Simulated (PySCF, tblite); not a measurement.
# CH₉ClGe₃O: geometry, infrared bands and NMR shifts

What infrared bands and NMR shifts should CH₉ClGe₃O (`C[O][Ge]([Cl])([GeH3])[GeH3]`) show?

The runs use tblite 0.8.0 and PySCF 2.14.0, with density-fitted response routines of our own; the level of theory stands in each step. All values are computed, except where a source is named. Atoms count from 0, in the outputs and in this text.

**1. Starting geometry**

15 atoms, charge 0, multiplicity 1; geometry from: force field or distance geometry start.

Bonds of the start (Å): C0–O1 1.40, O1–Ge2 1.78, Ge2–Cl3 2.15, Ge2–Ge4 2.42, Ge2–Ge5 2.42, C0–H6 1.10, C0–H7 1.12, C0–H8 1.10, Ge4–H9 1.55, Ge4–H10 1.53, Ge4–H11 1.57, Ge5–H12 1.53, Ge5–H13 1.55, Ge5–H14 1.57.

**2. Optimising the geometry with GFN2-xTB**

Job settings and geometry (Å):

```
{"job": {"kind": "relax", "xc": "GFN2-xTB", "basis": "xTB"}, "charge": 0, "multiplicity": 1}
C      2.413300    -0.715100    -0.609800
O      1.110700    -0.403800    -1.001600
Ge     0.067400     0.097800     0.349300
Cl     1.097900     0.239400     2.232100
Ge    -1.739400    -1.502000     0.472700
Ge    -1.029400     2.174700    -0.216500
H      2.834200    -1.591300    -1.120800
H      3.037400     0.190700    -0.834700
H      2.428900    -0.839100     0.484800
H     -2.911200    -0.924700     1.311500
H     -1.256800    -2.872500     0.965600
H     -2.172400    -1.699000    -1.021700
H     -0.402600     2.762400    -1.484300
H     -2.525900     1.925100    -0.543200
H     -0.956500     3.165400     0.994600
```

Run with:

```bash
OMP_NUM_THREADS=1 python probes_run.py task.json out
```

One launch serves the whole session: the jobs run in the order shown.

Log:

```text
step      E/eV     max force
  0    -576.51529    1.532
  1    -576.62136    1.088
  2    -576.75464    1.002
  3    -576.80523    0.641
  4    -576.85235    0.536
  5    -576.88230    0.383
  6    -576.91664    0.562
  7    -576.94530    0.466
  8    -576.97373    0.550
  9    -576.99522    0.475
 10    -577.01176    0.368
 11    -577.02593    0.307
 12    -577.03586    0.223
 13    -577.04204    0.186
 14    -577.04652    0.202
 15    -577.05066    0.155
 16    -577.05400    0.123
 17    -577.05580    0.073
 18    -577.05677    0.086
 19    -577.05764    0.075
 20    -577.05859    0.085
 21    -577.05937    0.060
 22    -577.05990    0.062
 23    -577.06034    0.066
 24    -577.06097    0.087
 25    -577.06195    0.133
 26    -577.06319    0.148
 27    -577.06437    0.117
 28    -577.06531    0.094
 29    -577.06621    0.081
 30    -577.06721    0.082
 31    -577.06828    0.094
 32    -577.06925    0.081
 33    -577.07006    0.084
 34    -577.07078    0.075
 35    -577.07159    0.079
 36    -577.07269    0.094
 37    -577.07415    0.111
 38    -577.07573    0.096
 39    -577.07695    0.083
 40    -577.07768    0.075
 41    -577.07826    0.060
 42    -577.07907    0.079
 43    -577.08026    0.111
 44    -577.08170    0.125
 45    -577.08296    0.093
 46    -577.08372    0.068
 47    -577.08421    0.059
 48    -577.08468    0.053
 49    -577.08523    0.070
 50    -577.08592    0.073
 51    -577.08681    0.095
 52    -577.08777    0.092
 53    -577.08857    0.067
 54    -577.08909    0.062
 55    -577.08938    0.039
 56    -577.08955    0.027
 57    -577.08967    0.028
 58    -577.08981    0.040
 59    -577.09009    0.053
 60    -577.09059    0.074
 61    -577.09137    0.091
 62    -577.09232    0.093
 63    -577.09324    0.079
 64    -577.09407    0.064
 65    -577.09500    0.088
 66    -577.09623    0.095
 67    -577.09729    0.141
 68    -577.09859    0.170
 69    -577.10029    0.155
 70    -577.10556    0.193
 71    -577.10767    0.188
 72    -577.11195    0.139
 73    -577.11465    0.124
 74    -577.11630    0.143
 75    -577.12061    0.173
 76    -577.12395    0.227
 77    -577.12945    0.219
 78    -577.13265    0.130
 79    -577.13487    0.073
 80    -577.13552    0.066
 81    -577.13749    0.092
 82    -577.13910    0.113
 83    -577.14122    0.115
 84    -577.14259    0.066
 85    -577.14339    0.057
 86    -577.14404    0.064
 87    -577.14524    0.099
 88    -577.14766    0.156
 89    -577.15078    0.168
 90    -577.15338    0.141
 91    -577.15501    0.100
 92    -577.15611    0.081
 93    -577.15719    0.099
 94    -577.15855    0.088
 95    -577.15973    0.121
 96    -577.16109    0.112
 97    -577.16229    0.084
 98    -577.16426    0.096
 99    -577.16549    0.084
100    -577.16680    0.068
101    -577.16749    0.081
102    -577.16795    0.058
103    -577.16853    0.076
104    -577.16971    0.110
105    -577.17114    0.133
106    -577.17244    0.082
107    -577.17319    0.048
108    -577.17354    0.055
109    -577.17378    0.072
110    -577.17408    0.081
111    -577.17460    0.073
112    -577.17517    0.062
113    -577.17556    0.046
114    -577.17573    0.024
115    -577.17582    0.021
116    -577.17591    0.021
117    -577.17602    0.031
118    -577.17618    0.042
119    -577.17640    0.044
120    -577.17665    0.036
121    -577.17685    0.027
122    -577.17696    0.025
123    -577.17702    0.019
124    -577.17706    0.014
125    -577.17710    0.014
126    -577.17712    0.010
127    -577.17715    0.012
128    -577.17717    0.012
129    -577.17719    0.010
```

The steps of the relaxation: (not every step is listed)

| step | energy from step 0 (eV) | largest force (eV/Å) |
| --- | --- | --- |
| 0 | 0.0000 | 1.5318 |
| 1 | -0.1061 | 1.0884 |
| 2 | -0.2393 | 1.0025 |
| 3 | -0.2899 | 0.6411 |
| 4 | -0.3371 | 0.5364 |
| 5 | -0.3670 | 0.3827 |
| 6 | -0.4013 | 0.5623 |
| 7 | -0.4300 | 0.4655 |
| 8 | -0.4584 | 0.5500 |
| 19 | -0.5423 | 0.0748 |
| 30 | -0.5519 | 0.0815 |
| 41 | -0.5630 | 0.0603 |
| 52 | -0.5725 | 0.0917 |
| 63 | -0.5779 | 0.0785 |
| 74 | -0.6010 | 0.1428 |
| 85 | -0.6281 | 0.0570 |
| 96 | -0.6458 | 0.1120 |
| 107 | -0.6579 | 0.0485 |
| 118 | -0.6609 | 0.0422 |
| 124 | -0.6618 | 0.0143 |
| 125 | -0.6618 | 0.0144 |
| 126 | -0.6618 | 0.0104 |
| 127 | -0.6619 | 0.0121 |
| 128 | -0.6619 | 0.0116 |
| 129 | -0.6619 | 0.0101 |

Distances of close pairs at the start and the end, largest changes first:

| bond | before (Å) | after (Å) | change (Å) |
| --- | --- | --- | --- |
| Ge5–H14 | 1.566 | 1.503 | -0.064 |
| Ge4–H11 | 1.568 | 1.506 | -0.062 |
| Ge4–H9 | 1.552 | 1.502 | -0.050 |
| Ge5–H13 | 1.552 | 1.508 | -0.044 |
| Ge2–Ge4 | 2.416 | 2.456 | +0.039 |
| Ge5–H12 | 1.532 | 1.497 | -0.034 |
| C0–H7 | 1.123 | 1.091 | -0.032 |
| Ge4–H10 | 1.534 | 1.506 | -0.029 |

The final coordinates are the input of the step that follows.

**3. Vibrational analysis with GFN2-xTB**

Job settings and geometry (Å):

```
{"job": {"kind": "ir", "xc": "GFN2-xTB", "basis": "xTB"}, "charge": 0, "multiplicity": 1}
C      2.110604    -0.826581    -0.564358
O      1.249454     0.284289    -0.502123
Ge    -0.214709     0.376193     0.534685
Cl     0.528279     0.473829     2.544248
Ge    -1.384044    -1.775534     0.353428
Ge    -0.949579     2.546651    -0.251905
H      1.572429    -1.727063    -0.882108
H      2.886449    -0.599859    -1.296938
H      2.578788    -1.021541     0.404185
H     -2.632987    -1.841367     1.185297
H     -0.543867    -2.934651     0.819891
H     -1.809973    -2.124125    -1.048930
H     -0.165624     3.002662    -1.443262
H     -2.397405     2.559901    -0.671930
H     -0.832230     3.615184     0.797908
```

Log:

```text
mode    cm-1     km/mol
  1      29.9      0.03
  2      34.2      0.06
  3      43.0      1.62
  4      59.0      0.35
  5      66.6      0.35
  6      80.4      3.52
  7      86.5      3.40
  8     104.8      6.44
  9     165.1      5.81
 10     194.3     16.55
 11     239.8      8.76
 12     283.6     50.97
 13     345.9     74.29
 14     362.5      7.70
 15     374.6     16.85
 16     392.5     17.98
 17     395.4     17.09
 18     450.0    117.46
 19     715.8   1571.34
 20     769.7    310.55
 21     838.8     46.78
 22     843.2     86.44
 23     845.7    174.25
 24     856.8    163.50
 25    1049.6    124.09
 26    1133.9      3.53
 27    1137.5      7.04
 28    1412.8      0.30
 29    1477.9      2.95
 30    1483.1      2.61
 31    1880.1    147.64
 32    1897.4    186.78
 33    1984.0    330.26
 34    1998.1    645.39
 35    2007.2    407.00
 36    2035.7    472.43
 37    2894.3     44.87
 38    2937.5     31.50
 39    2979.2     32.85
```

The strongest bands and the atoms that carry them (share of the mass-weighted mode):

| cm⁻¹ | km/mol | atoms |
| --- | --- | --- |
| 716 | 1571.3 | H13 19 %, H14 18 %, H12 18 %, H11 15 % |
| 770 | 310.6 | H10 19 %, H11 19 %, H9 17 %, H12 15 % |
| 846 | 174.2 | H14 39 %, H13 36 % |
| 1897 | 186.8 | H13 54 %, H14 27 %, H12 16 % |
| 1984 | 330.3 | H10 46 %, H11 42 % |
| 1998 | 645.4 | H14 44 %, H13 36 % |
| 2007 | 407.0 | H9 74 %, H10 14 % |
| 2036 | 472.4 | H12 76 %, H14 19 % |

**4. Shielding tensors: PBE0/pcSseg-1**

Same as in step 3 but for these lines:

```diff
@@ -1,2 +1,2 @@
-{"job": {"kind": "ir", "xc": "GFN2-xTB", "basis": "xTB"}, "charge": 0, "multiplicity": 1}
+{"job": {"kind": "nmr", "xc": "PBE0", "basis": "pcSseg-1"}, "charge": 0, "multiplicity": 1}
 C      2.110604    -0.826581    -0.564358
```

Level: GIAO PBE0/pcSseg-1 NMR shielding, non-relativistic, gas phase.

Log:

```text
coarse grid: 61176 points
cycle   1  E = -6808.0340691053  dE = -1.589e+00  |g| = 1.610e+00  |ddm| = 3.735e+00
cycle   2  E = -6807.5524636327  dE =  4.816e-01  |g| = 2.175e+00  |ddm| = 2.326e+00
cycle   3  E = -6808.1946155703  dE = -6.422e-01  |g| = 5.529e-01  |ddm| = 1.945e+00
cycle   4  E = -6808.2498366770  dE = -5.522e-02  |g| = 1.135e-01  |ddm| = 4.330e-01
cycle   5  E = -6808.2513062111  dE = -1.470e-03  |g| = 3.341e-02  |ddm| = 1.184e-01
cycle   6  E = -6808.2515715628  dE = -2.654e-04  |g| = 9.768e-03  |ddm| = 4.543e-02
cycle   7  E = -6808.2515905542  dE = -1.899e-05  |g| = 2.571e-03  |ddm| = 9.594e-03
cycle   8  E = -6808.2515912993  dE = -7.451e-07  |g| = 4.918e-04  |ddm| = 2.000e-03
final grid: 121624 points
cycle   9  E = -6808.2515208413  dE = -6.416e-08  |g| = 5.533e-04  |ddm| = 1.708e-03
cycle  10  E = -6808.2515207823  dE =  5.892e-08  |g| = 7.665e-04  |ddm| = 9.905e-04
cycle  11  E = -6808.2515208938  dE = -1.115e-07  |g| = 1.565e-04  |ddm| = 6.486e-04
cycle  12  E = -6808.2515208975  dE = -3.681e-09  |g| = 9.639e-06  |ddm| = 1.025e-04
cycle  13  E = -6808.2515208975  dE = -1.273e-11  |g| = 5.452e-06  |ddm| = 1.379e-05
converged SCF energy = -6808.2515208975

GIAO shielding tensors (ppm)
atom      isotropic    diamagn.    paramagn.     s11        s22        s33       span
  0 C      129.435     244.250    -114.815     97.949    107.272    183.083     85.134
  1 O      260.361     403.819    -143.458    153.200    296.002    331.880    178.680
  2 Ge    1190.539    2757.274   -1566.734   1133.088   1184.069   1254.461    121.373
  3 Cl     870.718    1149.888    -279.169    724.741    900.361    987.054    262.313
  4 Ge    1661.099    2755.432   -1094.333   1597.525   1660.736   1725.036    127.512
  5 Ge    1622.560    2753.887   -1131.327   1540.956   1607.900   1718.825    177.868
  6 H       28.133      30.631      -2.498     22.806     27.122     34.472     11.666
  7 H       27.621      28.637      -1.016     22.815     24.904     35.143     12.327
  8 H       27.724      29.621      -1.897     23.047     25.458     34.668     11.622
  9 H       28.233      28.515      -0.282     21.529     22.956     40.215     18.686
 10 H       27.754      28.840      -1.086     20.813     23.151     39.299     18.486
 11 H       28.048      28.954      -0.906     21.087     22.585     40.472     19.384
 12 H       27.955      28.366      -0.411     20.562     23.323     39.979     19.417
 13 H       28.062      28.080      -0.019     20.905     23.283     39.997     19.092
 14 H       27.988      27.895       0.092     20.765     23.255     39.942     19.177
```

It took 68 s on 1 thread of Arm Neoverse V1, shared host; peak memory 1 GiB.

Shifts follow as δ = σ(reference) − σ, with reference shieldings (ppm) from runs at the same level and on the same kind of geometry: ¹H TMS 31.72, ¹³C TMS 186.9, ¹⁷O H2O 336.1, ⁷³Ge GeMe4 1331, ³⁵Cl HCl 950. The references are single molecules in the gas phase, so shifts against H2O, NH3, PH3, H3PO4 or CFCl3 are not on the usual liquid scales and can be off by tens of ppm. Atoms listed in one row are averaged.

| atoms | environment | σ (ppm) | δ (ppm) |
| --- | --- | --- | --- |
| C0 | methyl carbon bonded to O | 129.4 | 57.5 |
| H6, H7, H8 | hydrogen on a methyl carbon bonded to O | 27.83 | 3.89 |
| H9, H10, H11, H12, H13, H14 | hydrogen on a germanium bonded to Ge | 28.01 | 3.71 |
| O1 | oxygen bonded to C, Ge | 260.4 | 75.7 |
| Ge2 | germanium bonded to Cl, 2 Ge, O | 1191 | 140 |
| Ge4, Ge5 | germanium bonded to Ge, 3 H | 1642 | -311 |
| Cl3 | chlorine bonded to Ge | 871 | 79 |

The run also stored atomic charges by several schemes (e):

| atoms | Mulliken | IAO | Hirshfeld | ESP fit |
| --- | --- | --- | --- | --- |
| C0 | -0.01 | -0.20 | -0.05 | -0.17 |
| O1 | -0.71 | -0.60 | -0.25 | -0.31 |
| Ge2 | 0.58 | 0.67 | 0.30 | 0.25 |
| Cl3 | -0.33 | -0.32 | -0.17 | -0.19 |
| Ge4, Ge5 | 0.02 | 0.21 | 0.21 | 0.15 |

Mayer bond orders: C0–O1 0.92, O1–Ge2 0.83, Ge2–Cl3 0.92, Ge2–Ge4 0.87, Ge2–Ge5 0.89.

Orbitals, density, ELF and potential are computed afterwards from the orbital file.

Frontier orbitals at PBE0/pcSseg-1, with the share of their density that lies nearest to each atom:

| orbital | energy (eV) | lies on |
| --- | --- | --- |
| HOMO | -7.79 | O1 29 %; Ge2, Ge4 about 15 % each; Cl3 12 % |
| LUMO | -1.16 | Ge2 31 %; Ge4, Ge5 about 13 % each; H12 10 % |

ELF in a plane through or near 4 of the atoms.

Ten even steps from ' ' (0.00) to '@' (0.99):
```
                                                        
                                                        
                                                        
                  ..::..                                
                ..%%@@%%::                              
                ..%%@@@@::  ..                          
                ..==::====**%%**..    ====::            
              ::++##----%%==%%**..  ::****==..          
              **@@@@##--**####::  ::--::--==::..        
              ..****..  ::++....++**..##++..--::        
                    ..::==--....**##::++==::--..        
          ..**%%%%++----**%%++==++**====##%%**::        
          ==@@@@@@++::**::==**==::....**@@@@%%--        
          --%%@@@@::++**++::--..      --##%%**..        
            ..::::::::--**##::                          
                  ::**@@@@@@**..                        
                  ..**@@@@@@==                          
                    ..==++--                            
                                                        
                                                        
```
The map spans 12.5 Å across and 11.8 Å up, centred on the molecule. Atoms in the plane (x, y in Å): C0 (-1.5, 1.8), O1 (-0.2, 1.4), Ge4 (-1.2, -1.9), Ge5 (2.7, 0.1).

On the surface of density 0.002 e/bohr³ the electrostatic potential runs from -1.18 V near O1 to 1.28 V near Ge2.

**5. Results**

| quantity | value |
| --- | --- |
| strongest single infrared mode (GFN2-xTB) | 716 cm⁻¹, 1571 km/mol |
| zero-point energy (GFN2-xTB) | 52.7 kcal/mol |
| ¹³C shifts against TMS (PBE0/pcSseg-1) | 57.5 ppm |
| ¹H shifts against TMS (PBE0/pcSseg-1, means over atoms taken as alike) | 3.89, 3.71 ppm |
| ¹⁷O shifts against H2O (PBE0/pcSseg-1) | 75.7 ppm |
| ⁷³Ge shifts against GeMe4 (PBE0/pcSseg-1, means over atoms taken as alike) | 140, -311 ppm |
| ³⁵Cl shifts against HCl (PBE0/pcSseg-1) | 79 ppm |
| surface potential, least and greatest | -1.18 V and 1.28 V |

In words: Over 129 steps the energy fell by 0.662 eV; of the close pairs, Ge5–H14 changed most, 1.566 to 1.503 Å. All 39 modes are real, so the xTB geometry is a minimum. The strongest single mode, at 716 cm⁻¹, has its largest shares on H13, H14, H12 and H11 (the list is cut at 4 atoms). GFN2-xTB is a fitted tight-binding method: band positions and strengths are rough. Its intensities can rank the bands wrongly. The most deshielded hydrogen is H6, H7, H8 (mean) (hydrogen on a methyl carbon bonded to O), at 3.89 ppm: its carbon carries O, an electronegative neighbour. At PBE0/pcSseg-1: The widest tensor belongs to Cl3: span 262 ppm, with a paramagnetic part of -279 ppm. At PBE0/pcSseg-1, counted by nearest atom on the grid, the HOMO lies on O1 29 %; Ge2, Ge4 about 15 % each, the LUMO on Ge2 31 %; Ge4, Ge5 about 13 % each. Spin-orbit coupling is left out, which matters for shieldings and couplings at and beside the heavy atoms.
